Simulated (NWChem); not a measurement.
# morpholine (C4H9NO); SMILES C1COCCN1

```xyz
15

C     -0.2228     0.7136     1.2050
C      0.2228    -0.7478     1.1744
O     -0.2446    -1.4009     0.0000
C      0.2228    -0.7478    -1.1744
C     -0.2228     0.7136    -1.2050
N      0.2822     1.3759     0.0000
H     -1.3267     0.7413     1.2818
H      0.1916     1.2103     2.0906
H      1.3233    -0.7946     1.2213
H     -0.1920    -1.3027     2.0215
H      1.3233    -0.7946    -1.2213
H     -0.1920    -1.3027    -2.0215
H      0.1916     1.2103    -2.0906
H     -1.3267     0.7413    -1.2818
H      0.0122     2.3567     0.0000
```
Atoms are numbered in this order, from 1.

Results from NWChem. Geometry: optimised at B3LYP/6-31G* (spherical d). Level: PBE/def2-SVP with SMD (1 M gas to 1 M solution), gas-phase geometry.

```tsv
solvent	dielectric constant	solvation free energy (kcal/mol)	cavity-dispersion-structure term (kcal/mol)	dipole in solution (D)
water	78.4	-6.0	0.1	2.11
1,4-dioxane	2.21	-3.2	-0.9	1.73
cyclohexane	2.02	-3.6	-1.5	1.71
tetrahydrofuran	7.43	-5.0	-1.2	1.87
acetonitrile	35.7	-5.4	-0.9	1.94
ethylene glycol	40.2	-4.8	1.3	2.10
cyclohexanone	15.6	-4.9	-0.8	1.90
```
